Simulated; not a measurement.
# CrInTe3: one candidate structure

Aim: relax CrInTe3 from this start, cubic perovskite type (Pm-3m, No. 221), and see where it ends.

Method: DFT PBE, scalar-relativistic, plane waves, PAW.

## 1. The structure to begin with

Symmetry: Pm-3m, No. 221, cubic system. The conventional cell has a = 5.035 Å, b = 5.035 Å, c = 5.035 Å, α = 90.00°, β = 90.00°, γ = 90.00°. Around Cr (site symmetry m-3m) lie 12 Te at 3.56 Å. Around In (site symmetry m-3m) lie 6 Te at 2.52 Å. Te (site symmetry 4/mmm) has 2 In at 2.52 Å and 4 Cr at 3.56 Å in its first shell of neighbours.

Structure file:

```
CELL_PARAMETERS angstrom
5.03465 0.00000 0.00000
0.00000 5.03465 0.00000
0.00000 0.00000 5.03465
ATOMIC_POSITIONS crystal
Cr 0.00000 0.00000 0.00000
In 0.50000 0.50000 0.50000
Te 0.00000 0.50000 0.50000
Te 0.50000 0.00000 0.50000
Te 0.50000 0.50000 0.00000
```

## 2. Quick check of gap, pressure and forces

input.yaml

```yaml
crystal:
  lattice:
    - [5.0346521663, 0.0, 0.0]
    - [0.0, 5.0346521663, 0.0]
    - [0.0, 0.0, 5.0346521663]
  atoms:
    - { symbol: Cr, position: [0.0, 0.0, 0.0], spin: 3.0 }
    - { symbol: In, position: [0.5, 0.5, 0.5] }
    - { symbol: Te, position: [0.0, 0.5, 0.5] }
    - { symbol: Te, position: [0.5, 0.0, 0.5] }
    - { symbol: Te, position: [0.5, 0.5, 0.0] }
basis:
  ecutwfc: 420
kpoints:
  mp_grid: { grid: [4, 4, 4] }
hamiltonian:
  xc: pbe
scf:
  occupations: { method: gaussian, width: 0.1 }
  lower_state_search: "off"
output:
  forces: true
  stress: true
  eigenvalues: true
  populations: true
magnetization:
  spin_polarized: true
```

Launch:

```
> dft run input.yaml --threads 1 --pin off --max-ram 2560MiB --backend cpu --events-out ev --progress --plain --runs-dir out
```

Log, cut to the lines that bear on the results:

```text
Warning: RAYON_NUM_THREADS=1 ignored (pool sized by the plan → 1); use --threads N
[...]
Pseudopotentials: kind: paw
Pseudopotential: Cr, paw, valence charge 14, recommended cutoff 420 eV (normal), Cr.paw
Pseudopotential: In, paw, valence charge 13, recommended cutoff 420 eV (normal), In.paw
Pseudopotential: Te, paw, valence charge 16, recommended cutoff 420 eV (normal), Te.paw
Functional definition: PBE
[...]
Crystal: 5 atoms, lattice volume = 127.617 Å³
Basis set: ecut = 420 eV, 2517 PW (Γ), exchange–correlation on 72×72×72 points (8 copies of the dense FFT grid, shifted against one another)
Bands: 47, of which v1, the nominal top of the filled ones, is band 38 counted from 1 (37 counted from 0)
Symmetry: 48 space group operations
Space group: Pm-3m (ITA 221), of the structure as read, at distance tolerance 5.0e-5 Å
Magnetic group: BNS 221.92 (UNI 1594), of the structure as read, at distance tolerance 5.0e-5 Å
k-points: 10 of 64
[...]
Starting moments: Σ|m| = 3 μB on 1 of 5 sites
[...]
SCF iter   1: F=—  HF=-29910.799180 eV  |F-HF|=—  |Δ(HF+E_count)|=         —  Δρ=9.71e-2 (↑9.71e-2 ↓4.96e-2)  dr2=4.95e1  dr2_m=7.24e-1  M=1.953 μB ∫|m|=2.398 μB  β_m=0.30  ethr=3.10e-3  ⟨swp⟩=7.5  Hψ=3821  notcnv=0
[...]
spin=Collinear: Kerker preconditioning applied to the charge; magnetization (m = ρ↑ − ρ↓) channel mixes plain (no charge-response kernel on spin).
[...]
SCF converged after 15 iterations
Magnetization: 3.5272 μB (39.2636 up, 35.7364 down)
Absolute magnetization: 5.6913 μB (∫|ρ↑−ρ↓|, with the PAW one-centre terms)
Spin contamination: 1.0271 ħ² per cell (⟨S²⟩ above its minimum at these occupations)
Per-site moments (μB) at R_I (Å): [(4.387344415159015, 1.4685151336788371), (0.009620962026170972, 1.038397009299375), (-0.1788638145606273, 1.038397009299375), (-0.17886381456062725, 1.038397009299375), (-0.1788638145606274, 1.038397009299375)]
Free energy (F): -29908.343944 eV
[...]
E sigma→0 (E₀):  -29908.329888 eV
Entropy (-TS):   -0.028112 eV (-5.622 meV/atom)
Fermi energy:    11.180552 eV
[...]
--- Forces (eV/Å), atoms counted from 1 ---
  atom   1  Cr    -0.00000000    -0.00000000    -0.00000000
  atom   2  In     0.00000000    -0.00000000     0.00000000
  atom   3  Te     0.00000000    -0.00000000     0.00000000
  atom   4  Te    -0.00000000    -0.00000000     0.00000000
  atom   5  Te     0.00000000    -0.00000000    -0.00000000
[...]
--- Stress (GPa, compression-positive) ---
       25.387221      -0.000000       0.000000
        0.000000      25.387221       0.000000
        0.000000       0.000000      25.387221
  P = ⅓ Tr σ = 25.3872 GPa (253.872 kbar)
--- Band table (eV; the first three rows and the last of 20) ---
[...]
--- Löwdin populations: 5 sites ---
  site symbol       q [e]    m [muB]
     0     Cr     13.4670     4.6426
     1     In     13.1664     0.0350
     2     Te     15.9826    -0.4019
     3     Te     15.9826    -0.4019
     4     Te     15.9826    -0.4019
  spilling = 0.005584 (of n_electrons = 75.000000)
```

It took 15 s on 1 thread of Arm Neoverse V1, shared host; peak memory 0.46 GiB.

By site:

| atom | moment in the atom's sphere (μB) | Löwdin electrons |
| --- | --- | --- |
| Cr1 | 4.39 | 13.47 |
| In2 | 0.01 | 13.17 |
| Te3 | -0.18 | 15.98 |
| Te4 | -0.18 | 15.98 |
| Te5 | -0.18 | 15.98 |

The Löwdin counts miss 0.42 of the 75 electrons, which the atomic orbitals do not span, so they are no charges.

Read-out: pressure 25.4 GPa, largest force 0.00 eV/Å, gap on this mesh none (metal). Stress or forces are large, so a loose relaxation on a coarse mesh comes first.

## 3. Coarse relaxation

input.yaml

```yaml
crystal:
  lattice:
    - [5.0346521663, 0.0, 0.0]
    - [0.0, 5.0346521663, 0.0]
    - [0.0, 0.0, 5.0346521663]
  atoms:
    - { symbol: Cr, position: [0.0, 0.0, 0.0], spin: 4.83 }
    - { symbol: In, position: [0.5, 0.5, 0.5] }
    - { symbol: Te, position: [0.0, 0.5, 0.5], spin: -0.2 }
    - { symbol: Te, position: [0.5, 0.0, 0.5], spin: -0.2 }
    - { symbol: Te, position: [0.5, 0.5, 0.0], spin: -0.2 }
basis:
  ecutwfc: 420
kpoints:
  mp_grid: { grid: [4, 4, 4] }
hamiltonian:
  xc: pbe
scf:
  occupations: { method: gaussian, width: 0.1 }
  lower_state_search: "off"
output:
  forces: true
  stress: true
  eigenvalues: true
  populations: true
magnetization:
  spin_polarized: true
relax:
  adjacent_minimum: "off"
  f_tol: 0.04
  max_steps: 70
  cell: { stress_tol: 0.4 }
```

Launch:

```
> dft run input.yaml --threads 1 --pin off --max-ram 2560MiB --backend cpu --events-out ev --progress --plain --runs-dir out
```

Log:

```text
Warning: RAYON_NUM_THREADS=1 ignored (pool sized by the plan → 1); use --threads N
Engine: dft, aarch64-unknown-linux-gnu
[... 5 set-up lines as earlier in the session ...]
  parameter kappa = 0.804
  parameter beta = 0.06672455060314922
  exchange = pbe_x(kappa = kappa, mu = beta*pi^2/3)
  correlation = pbe_c(beta = beta)
Crystal: 5 atoms, lattice volume = 127.617 Å³
Basis set: ecut = 420 eV, 2517 PW (Γ), exchange–correlation on 72×72×72 points (8 copies of the dense FFT grid, shifted against one another)
Bands: 49, of which v1, the nominal top of the filled ones, is band 38 counted from 1 (37 counted from 0)
[... 2 set-up lines as earlier in the session ...]
Magnetic group: BNS 221.92 (UNI 1594), of the structure as read, at distance tolerance 5.0e-5 Å
k-points: 10 of 64
Non-local potential: Cr, projectors of the file, l = 0: 3, l = 1: 2, l = 2: 3, l = 3: 1
Non-local potential: In, projectors of the file, l = 0: 2, l = 1: 2, l = 2: 2, l = 3: 2
Non-local potential: Te, projectors of the file, l = 0: 2, l = 1: 2, l = 2: 2, l = 3: 2
PAW form: soft (Blöchl's): semilocal exchange-correlation on the pseudo side does not see the compensation charge
PAW one-centre angular grid: Cr, 590 points (default); XC on 64 Gauss nodes
PAW one-centre angular grid: In, 590 points (default); XC on 64 Gauss nodes
PAW one-centre angular grid: Te, 590 points (default); XC on 64 Gauss nodes
Initial density: superposition of atomic densities (chi_scale 0.1, normalization cell)
Starting moments: Σ|m| = 5.43 μB on 4 of 5 sites
Initial wavefunctions: pseudopotential atomic-orbital guess
Functional: x = pbe(κ = 0.804, μ = 0.2195149727645171), c = pbe(β = 0.06672455060314922)
SCF iter   1: F=—  HF=-29909.308878 eV  |F-HF|=—  |Δ(HF+E_count)|=         —  Δρ=1.31e-1 (↑1.31e-1 ↓3.31e-2)  dr2=2.87e1  dr2_m=7.16e0  M=2.516 μB ∫|m|=3.252 μB  β_m=0.30  ethr=3.10e-3  ⟨swp⟩=8.2  Hψ=4226  notcnv=0  defer=3
preconditioner: auto → Kerker (q_TF=auto, 2.497 Å⁻¹)  [metal: Δε(μ)=0.028 eV  Ē_g=11.905 eV  σ=0.100 eV  W_gap=0.16  n_scr=32 (ndim 8)  ℏωp=20.0 eV  f_vac=0.000  D(μ)=6.60/eV (n_scr^D=80)]
spin=Collinear: Kerker preconditioning applied to the charge; magnetization (m = ρ↑ − ρ↓) channel mixes plain (no charge-response kernel on spin).
SCF iter   2: F=—  HF=-29908.871639 eV  |F-HF|=—  |Δ(HF+E_count)|=   4.37e-1  Δρ=4.18e-2 (↑4.18e-2 ↓2.80e-2)  dr2=4.61e0  dr2_m=2.18e-1  M=4.333 μB ∫|m|=5.267 μB  β_m=0.30  ethr=3.10e-3  ⟨swp⟩=3.5  Hψ=2174  notcnv=0  defer=66
SCF iter   3: F=—  HF=-29908.230915 eV  |F-HF|=—  |Δ(HF+E_count)|=   6.41e-1  Δρ=1.83e-2 (↑8.67e-3 ↓1.83e-2)  dr2=4.40e-1  dr2_m=8.76e-2  M=3.921 μB ∫|m|=5.228 μB  β_m=1.00  ethr=3.10e-3  ⟨swp⟩=2.5  Hψ=1927  notcnv=0  defer=71
SCF iter   4: F=—  HF=-29908.561369 eV  |F-HF|=—  |Δ(HF+E_count)|=   3.30e-1  Δρ=4.40e-2 (↑4.40e-2 ↓5.59e-3)  dr2=3.81e0  dr2_m=6.03e-1  M=3.110 μB ∫|m|=4.801 μB  β_m=0.30  ethr=5.86e-4  ⟨swp⟩=2.7  Hψ=1934  notcnv=0  defer=76
SCF iter   5: F=—  HF=-29908.359037 eV  |F-HF|=—  |Δ(HF+E_count)|=   2.02e-1  Δρ=1.44e-2 (↑1.44e-2 ↓2.19e-3)  dr2=3.47e-1  dr2_m=6.77e-2  M=3.853 μB ∫|m|=5.540 μB  β_m=1.00  ethr=5.86e-4  ⟨swp⟩=2.8  Hψ=1898  notcnv=0  defer=79
SCF iter   6: F=—  HF=-29908.326509 eV  |F-HF|=—  |Δ(HF+E_count)|=   3.25e-2  Δρ=3.57e-3 (↑2.00e-3 ↓3.57e-3)  dr2=1.32e-2  dr2_m=7.20e-3  M=3.644 μB ∫|m|=5.585 μB  β_m=0.30  ethr=4.63e-4  ⟨swp⟩=1.9  Hψ=1178  notcnv=0  defer=79
SCF iter   7: F=—  HF=-29908.334768 eV  |F-HF|=—  |Δ(HF+E_count)|=   8.26e-3  Δρ=2.65e-3 (↑1.28e-3 ↓2.65e-3)  dr2=2.22e-2  dr2_m=1.93e-3  M=3.660 μB ∫|m|=5.617 μB  β_m=1.00  ethr=1.76e-5  ⟨swp⟩=2.3  Hψ=1353  notcnv=0  defer=79
SCF iter   8: F=—  HF=-29908.342443 eV  |F-HF|=—  |Δ(HF+E_count)|=   7.68e-3  Δρ=1.06e-3 (↑8.63e-4 ↓1.06e-3)  dr2=5.26e-4  dr2_m=1.01e-3  M=3.574 μB ∫|m|=5.649 μB  β_m=0.30  ethr=1.76e-5  ⟨swp⟩=2.0  Hψ=1003  notcnv=0  defer=79
SCF iter   9: F=—  HF=-29908.343415 eV  |F-HF|=—  |Δ(HF+E_count)|=   9.73e-4  Δρ=8.92e-4 (↑7.38e-4 ↓8.92e-4)  dr2=4.19e-3  dr2_m=1.40e-4  M=3.587 μB ∫|m|=5.665 μB  β_m=1.00  ethr=7.01e-7  ⟨swp⟩=2.0  Hψ=1624  notcnv=0  defer=79
SCF iter  10: F=—  HF=-29908.343924 eV  |F-HF|=—  |Δ(HF+E_count)|=   5.09e-4  Δρ=9.99e-4 (↑9.99e-4 ↓4.71e-4)  dr2=6.39e-4  dr2_m=6.10e-4  M=3.535 μB ∫|m|=5.669 μB  β_m=0.30  ethr=7.01e-7  ⟨swp⟩=2.0  Hψ=1646  notcnv=0  defer=79
SCF iter  11: F=—  HF=-29908.343895 eV  |F-HF|=—  |Δ(HF+E_count)|=   2.93e-5  Δρ=6.33e-4 (↑6.33e-4 ↓3.16e-4)  dr2=2.44e-4  dr2_m=2.53e-4  M=3.535 μB ∫|m|=5.673 μB  β_m=0.30  ethr=7.01e-7  ⟨swp⟩=1.0  Hψ=906  notcnv=0  defer=79
SCF iter  12: F=—  HF=-29908.343894 eV  |F-HF|=—  |Δ(HF+E_count)|=   1.10e-6  Δρ=2.42e-4 (↑1.93e-4 ↓2.42e-4)  dr2=2.51e-4  dr2_m=1.57e-5  M=3.545 μB ∫|m|=5.682 μB  β_m=1.00  ethr=3.25e-7  ⟨swp⟩=2.0  Hψ=1047  notcnv=0  defer=79
SCF iter  13: F=—  HF=-29908.343927 eV  |F-HF|=—  |Δ(HF+E_count)|=   3.33e-5  Δρ=1.26e-4 (↑1.14e-4 ↓1.26e-4)  dr2=2.13e-6  dr2_m=1.66e-5  M=3.534 μB ∫|m|=5.685 μB  β_m=0.30  ethr=3.25e-7  ⟨swp⟩=1.8  Hψ=980  notcnv=0  defer=79
SCF iter  14: F=—  HF=-29908.343921 eV  |F-HF|=—  |Δ(HF+E_count)|=   6.44e-6  Δρ=1.03e-4 (↑6.89e-5 ↓1.03e-4)  dr2=6.01e-6  dr2_m=8.03e-6  M=3.533 μB ∫|m|=5.686 μB  β_m=0.30  ethr=2.85e-9  ⟨swp⟩=2.0  Hψ=1688  notcnv=0  defer=79
SCF iter  15: F=—  HF=-29908.343914 eV  |F-HF|=—  |Δ(HF+E_count)|=   6.76e-6  Δρ=8.16e-5 (↑5.58e-5 ↓8.16e-5)  dr2=2.65e-6  dr2_m=5.30e-6  M=3.532 μB ∫|m|=5.686 μB  β_m=0.30  ethr=2.85e-9  ⟨swp⟩=2.0  Hψ=1644  notcnv=0  defer=79
Mixer restart at iter 15: flushing history
spin-set hold released at iteration 15 (site moments contracting): the magnetisation degrees of freedom join the quasi-Newton model from the next iteration; the mixer history was flushed
SCF iter  16: F=—  HF=-29908.343943 eV  |F-HF|=—  |Δ(HF+E_count)|=   2.92e-5  Δρ=1.26e-4 (↑1.26e-4 ↓6.46e-5)  dr2=7.78e-6  dr2_m=1.03e-5  M=3.529 μB ∫|m|=5.686 μB  β_m=0.65  ethr=2.85e-9  ⟨swp⟩=2.0  Hψ=1513  notcnv=0  defer=79
SCF iter  17: F=—  HF=-29908.343945 eV  |F-HF|=—  |Δ(HF+E_count)|=   1.54e-6  Δρ=6.78e-5 (↑6.78e-5 ↓2.99e-5)  dr2=1.36e-5  dr2_m=6.81e-7  M=3.531 μB ∫|m|=5.688 μB  β_m=0.66  ethr=2.85e-9  ⟨swp⟩=2.0  Hψ=1646  notcnv=0  defer=79
SCF iter  18: F=—  HF=-29908.343944 eV  |F-HF|=—  |Δ(HF+E_count)|=   3.97e-7  Δρ=2.26e-5 (↑2.26e-5 ↓8.26e-6)  dr2=8.32e-7  dr2_m=2.12e-7  M=3.528 μB ∫|m|=5.688 μB  β_m=0.78  ethr=2.85e-9  ⟨swp⟩=2.0  Hψ=1640  notcnv=0  defer=79
SCF iter  19: F=—  HF=-29908.343944 eV  |F-HF|=—  |Δ(HF+E_count)|=   9.10e-8  Δρ=9.41e-6 (↑9.41e-6 ↓1.92e-6)  dr2=1.55e-7  dr2_m=2.82e-8  M=3.528 μB ∫|m|=5.689 μB  β_m=0.89  ethr=1.11e-9  ⟨swp⟩=1.5  Hψ=969  notcnv=0  defer=79
SCF iter  20: F=-29908.343944 eV  HF=-29908.343944 eV  |F-HF|=5.98e-8  |Δ(HF+E_count)|=   1.83e-8  Δρ=5.67e-6 (↑5.67e-6 ↓8.40e-7)  dr2=6.12e-8  dr2_m=8.61e-9  M=3.528 μB ∫|m|=5.689 μB  ethr=1.33e-10  ⟨swp⟩=11.3  Hψ=3557  notcnv=0
SCF 1 converged in 20 iterations: F = -29908.343944 eV  dr2 = 6.12e-8
relax step   1: F+E_penalty+E_count = -29908.34394443 eV  Δ(F+E_penalty+E_count) = +0.000e0 eV  max|allowed force component| = 2.188e-29 eV/Å  Δτ_max = 0.0000 Å  P = +25.387 GPa  Ω = 127.617 Å³  (20 SCF iters, dr2 threshold 1.00e-7 eV, accepted)
[... from here on, the SCF cycles and remarks between the steps are left out ...]
relax step   2: F+E_penalty+E_count = -29910.45431059 eV  Δ(F+E_penalty+E_count) = -2.110e0 eV  max|allowed force component| = 5.343e-29 eV/Å  Δτ_max = 0.0000 Å  P = +10.838 GPa  Ω = 147.206 Å³  energy of the carried Pulay correction = -5.745e-3 eV  (11 SCF iters, dr2 threshold 5.00e-7 eV, accepted)
relax step   3: F+E_penalty+E_count = -29911.24868151 eV  Δ(F+E_penalty+E_count) = -7.944e-1 eV  max|allowed force component| = 1.159e-28 eV/Å  Δτ_max = 0.0000 Å  P = +3.403 GPa  Ω = 166.134 Å³  energy of the carried Pulay correction = -1.058e-2 eV  (9 SCF iters, dr2 threshold 5.00e-7 eV, accepted)
relax step   4: F+E_penalty+E_count = -29911.37387208 eV  Δ(F+E_penalty+E_count) = -1.252e-1 eV  max|allowed force component| = 9.572e-30 eV/Å  Δτ_max = 0.0000 Å  P = +0.636 GPa  Ω = 176.504 Å³  energy of the carried Pulay correction = -1.297e-2 eV  (8 SCF iters, dr2 threshold 5.00e-7 eV, accepted)
relax step   5: F+E_penalty+E_count = -29911.37851355 eV  Δ(F+E_penalty+E_count) = -4.641e-3 eV  max|allowed force component| = 1.141e-29 eV/Å  Δτ_max = 0.0000 Å  P = -0.045 GPa  Ω = 179.392 Å³  energy of the carried Pulay correction = -1.361e-2 eV  (6 SCF iters, dr2 threshold 5.00e-7 eV, accepted)
relax step   6: F+E_penalty+E_count = -29911.45408426 eV  Δ(F+E_penalty+E_count) = -7.557e-2 eV  max|allowed force component| = 8.572e-30 eV/Å  Δτ_max = 0.0000 Å  P = +0.755 GPa  Ω = 179.392 Å³  stress off target by 7.55e-1 GPa  SCF on the basis re-selected at this cell (its energy is not comparable with the rows above)  (9 SCF iters)
relax step   7: F+E_penalty+E_count = -29911.46308265 eV  Δ(F+E_penalty+E_count) = -8.998e-3 eV  max|allowed force component| = 1.396e-29 eV/Å  Δτ_max = 0.0000 Å  P = +0.198 GPa  Ω = 182.664 Å³  energy of the carried Pulay correction = -6.314e-4 eV  (6 SCF iters, dr2 threshold 5.00e-7 eV, accepted)
relax step   8: F+E_penalty+E_count = -29911.46362717 eV  Δ(F+E_penalty+E_count) = -5.445e-4 eV  max|allowed force component| = 1.701e-29 eV/Å  Δτ_max = 0.0000 Å  P = +0.194 GPa  Ω = 182.664 Å³  stress off target by 1.94e-1 GPa  SCF on the basis re-selected at this cell (its energy is not comparable with the rows above)  (7 SCF iters)
basis re-selected at this cell: Δ(F+E_penalty+E_count) = -5.445e-4 eV, ΔP = -0.003 GPa vs the last step (what re-selecting the basis moved, of the pressure what is left beyond the Pulay correction that the steps carried, after the strain that the cell walked since its last selection, with what the two solves' SCF thresholds leave and, on support functions, any second-order correction that the steps lacked; it is no measure of the basis error at this ecutwfc). This SCF's stress stands 1.94e-1 GPa from its target on what of the cell is left free (relax.cell.stress_tol is 4.00e-1 GPa) and its largest allowed force component is 1.70e-29 eV/Å (relax.f_tol is 4.00e-2 eV/Å): within both
SCF converged after 7 iterations
Magnetization: 3.2420 μB (39.1210 up, 35.8790 down)
Absolute magnetization: 6.5591 μB (∫|ρ↑−ρ↓|, with the PAW one-centre terms)
Spin contamination: 1.5737 ħ² per cell (⟨S²⟩ above its minimum at these occupations)
Per-site moments (μB) at R_I (Å): [(4.707054124324266, 1.6549833986412732), (0.028178169461062965, 1.1702499839304035), (-0.32671653974408116, 1.1702499839304035), (-0.326716539744081, 1.1702499839304035), (-0.32671653974408094, 1.1702499839304035)]
Free energy (F): -29911.463627 eV
Harris-Foulkes:  -29911.463627 eV  (|F-HF|=1.27e-10)
Internal energy: -29911.441549 eV  (E = F + TS)
E sigma→0 (E₀):  -29911.452588 eV
Entropy (-TS):   -0.022078 eV (-4.416 meV/atom)
Fermi energy:    6.154093 eV
--- Per-component energies (eV) ---
  E_band       = -1259.429968
  E_kinetic    = 1124.017059
  E_local      = -7896.414743  (includes V_loc(G=0)·N_el)
  E_nonlocal   = -473.148094
  E_hartree    = 4131.519479
  E_xc         = -720.840714
  E_vxc        = -580.248179  (∫ρ·V_xc dr)
  E_paw        = -19346.243780  (= ΣΔE_a)
  E_vpaw       = -1696.676161  (= ΣTr[D̂ρ^β])
  E_aug_tail   = -0.000169  (compensation charges beyond the density's cutoff)
  E_ewald      = -6730.330586
  E_smearing   = -0.022078  (= −TS)
  E_closure    = 0.000000  (closes the sum)
  Σ components = -29911.463627   (vs F -29911.463627, Δ=0.00e0)
--- Forces (eV/Å), atoms counted from 1 ---
  atom   1  Cr     0.00000000     0.00000000    -0.00000000
  atom   2  In     0.00000000    -0.00000000     0.00000000
  atom   3  Te    -0.00000000    -0.00000000     0.00000000
  atom   4  Te     0.00000000     0.00000000     0.00000000
  atom   5  Te     0.00000000    -0.00000000     0.00000000
  max |Σ_I F_I| component: 2.54e-29 eV/Å
--- Stress (GPa, compression-positive) ---
        0.194303      -0.000000       0.000000
       -0.000000       0.194303       0.000000
        0.000000       0.000000       0.194303
  P = ⅓ Tr σ = 0.1943 GPa (1.943 kbar)
--- Band table (eV; the first three rows and the last of 20) ---
  k-point 0 ↑: bands = ["-65.9034", "-37.3301", "-37.3301", "-37.3301", "-30.1335", "-30.1305", "-30.1305", "-30.0938", "-30.0938", "-30.0938", "-30.0879", "-30.0879", "-30.0879", "-30.0147", "-30.0147", "-30.0143", "-30.0143", "-30.0143", "-30.0121", "-8.5195", "-8.5195", "-8.2953", "-8.2953", "-8.2953", "-5.3405", "-3.2040", "-3.2040", "2.2833", "2.2833", "2.2833", "3.7587", "5.4596", "5.4596", "5.4992", "5.4992", "5.4992", "5.8401", "5.8401", "5.8401", "5.9669", "5.9669", "5.9669", "6.1649", "11.3634", "11.3634", "11.3634", "11.4105", "11.4105", "11.8116"]
[... 3 lines left out ...]
--- Relaxed structure (6 steps of the walk, 6 accepted, 2 SCFs on fresh bases) ---
  F+E_penalty+E_count = -29911.46362717 eV   max|allowed force component| = 1.701e-29 eV/Å   (the final SCF, on the basis selected at the relaxed cell)
  cell:  # Å, volume = 182.6645 Å³
    - [5.673939316026199, -2.9430616962667444e-33, -4.5580342017164584e-33]
    - [3.252012958178864e-33, 5.673939316026199, -6.4197664812907865e-34]
    - [-4.81482486096809e-33, -6.4197664812907865e-34, 5.673939316026199]
  atoms:
    - { symbol: Cr, position: [-6.853749513592035e-36, 9.94939291514913e-37, -2.271300710927911e-36] }
    - { symbol: In, position: [0.5, 0.5, 0.5] }
    - { symbol: Te, position: [8.288255226693439e-36, 0.5, 0.5] }
    - { symbol: Te, position: [0.5, -7.981928486853797e-37, 0.5] }
    - { symbol: Te, position: [0.5, 0.5, 1.3149635695502986e-36] }
--- Löwdin populations: 5 sites ---
  site symbol       q [e]    m [muB]
     0     Cr     13.3466     4.8920
     1     In     13.0907     0.0761
     2     Te     16.1043    -0.5914
     3     Te     16.1043    -0.5914
     4     Te     16.1043    -0.5914
  spilling = 0.003329 (of n_electrons = 75.000000)
```

It took 100 s on 1 thread of Arm Neoverse V1, shared host; peak memory 0.54 GiB.

Relaxation path:

```
step  E - E(step 1) (eV/cell)  largest force component (eV/Å)  pressure (GPa)  volume (Å³)
   1                   0.0000                          0.0000           25.39       127.62
   2                  -2.1104                          0.0000           10.84       147.21
   3                  -2.9047                          0.0000            3.40       166.13
   4                  -3.0299                          0.0000            0.64       176.50
   5                  -3.0346                          0.0000           -0.04       179.39
   6                  -3.1101                          0.0000            0.75       179.39
   7                  -3.1191                          0.0000            0.20       182.66
   8                  -3.1197                          0.0000            0.19       182.66
```

Step 1 is the start. Steps 6, 8 each repeat the geometry before them on a plane-wave basis chosen anew, so the energy can jump there without any move.

|  | before | after | change |
| --- | --- | --- | --- |
| a (Å) | 5.035 | 5.674 | +12.7 % |
| b (Å) | 5.035 | 5.674 | +12.7 % |
| c (Å) | 5.035 | 5.674 | +12.7 % |
| volume (Å³/atom) | 25.52 | 36.53 | +43.1 % |
| shortest distance (Å) | 2.517 | 2.837 | +12.7 % |
| space group (0.01 Å) | Pm-3m | Pm-3m | same |

The run keeps the 48 symmetry operations of the start, so it could not have lowered the symmetry.

Site by site:

| atom | moment in the atom's sphere (μB) | Löwdin electrons |
| --- | --- | --- |
| Cr1 | 4.71 | 13.35 |
| In2 | 0.03 | 13.09 |
| Te3 | -0.33 | 16.10 |
| Te4 | -0.33 | 16.10 |
| Te5 | -0.33 | 16.10 |

The Löwdin counts miss 0.25 of the 75 electrons, which the atomic orbitals do not span, so they are no charges.

[end of part 1 of 2]
